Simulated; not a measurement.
# InTeO2: a trial structure relaxed, part 2 of 4

Where does this trial cell of InTeO2 go when cell and atoms are let free?

DFT PBE, scalar-relativistic, plane waves, PAW. The steps go on from the part before.

## 4. Another rough relaxation

The end of the coarse run is made exact in the group found at a tolerance of 0.06 Å and reduced to its primitive cell.

input.yaml reads:

```yaml
crystal:
  lattice:
    - [4.6558112531, 0.0, 0.0]
    - [0.0, 4.6558112531, 0.0]
    - [0.0, 0.0, 3.3567205827]
  atoms:
    - { symbol: In, position: [0.5, 0.5, 0.0] }
    - { symbol: Te, position: [0.0, 0.0, 0.0] }
    - { symbol: O, position: [0.0, 0.5, 0.0] }
    - { symbol: O, position: [0.5, 0.0, 0.0] }
basis:
  ecutwfc: 420
kpoints:
  mp_grid: { grid: [4, 4, 6] }
hamiltonian:
  xc: pbe
scf:
  occupations: { method: gaussian, width: 0.1 }
  lower_state_search: "off"
output:
  forces: true
  stress: true
  eigenvalues: true
relax:
  adjacent_minimum: "off"
  f_tol: 0.04
  max_steps: 70
  cell: { stress_tol: 0.4 }
```

Command:

```sh
$ dft run input.yaml --threads 1 --pin off --max-ram 2560MiB --backend cpu --events-out ev --progress --plain --runs-dir out
```

Output, cut to the lines that bear on the results:

```text
Warning: RAYON_NUM_THREADS=1 ignored (pool sized by the plan → 1); use --threads N
[...]
Pseudopotentials: kind: paw
Pseudopotential: In, paw, valence charge 13, recommended cutoff 420 eV (normal), In.paw
Pseudopotential: Te, paw, valence charge 16, recommended cutoff 420 eV (normal), Te.paw
Pseudopotential: O, paw, valence charge 6, recommended cutoff 420 eV (normal), O.paw
Functional definition: PBE
[...]
Crystal: 4 atoms, lattice volume = 72.762 Å³
[...]
  F+E_penalty+E_count = -13709.34837169 eV   max|allowed force component| = 1.962e-29 eV/Å   (the final SCF, on the basis selected at the relaxed cell)
  cell:  # Å, volume = 72.3218 Å³
    - [4.66930038435877, 0.0, 0.0]
    - [0.0, 4.66930038435877, 0.0]
    - [0.0, 0.0, 3.317155073920173]
  atoms:
    - { symbol: In, position: [0.5, 0.5, 0.0] }
    - { symbol: Te, position: [-6.8674275232006436e-37, -4.039663248941555e-38, 0.0] }
    - { symbol: O, position: [2.060228256960193e-36, 0.5, 0.0] }
    - { symbol: O, position: [0.5, 1.2118989746824665e-37, 0.0] }
```

Run time: 19 s. Hardware: 1 thread of Intel Xeon at 2.50GHz (Skylake/Cascade Lake), shared host; peak memory 0.4 GiB.

Relaxation path:

```
step  energy from step 1 (eV/cell)  largest force component (eV/Å)  pressure (GPa)  volume (Å³)
   1                        0.0000                          0.0000            0.38        72.76
   2                       -0.0034                          0.0000           -0.06        72.32
   3                       -0.0024                          0.0000           -0.08        72.32
```

Step 1 is the start. Step 3 repeats the geometry before it on a plane-wave basis chosen anew for that cell, so its energy need not be comparable with the rows above.

|  | before | after | change |
| --- | --- | --- | --- |
| a (Å) | 4.656 | 4.669 | +0.3 % |
| b (Å) | 4.656 | 4.669 | +0.3 % |
| c (Å) | 3.357 | 3.317 | -1.2 % |
| volume (Å³/atom) | 18.19 | 18.08 | -0.6 % |
| shortest distance (Å) | 2.328 | 2.335 | +0.3 % |
| space group (0.01 Å) | P4/mmm | P4/mmm | same |

Forces and stress were held to the start's 16 operations: a distortion of lower symmetry was not tested.

(Part 2 of 4 ends here.)
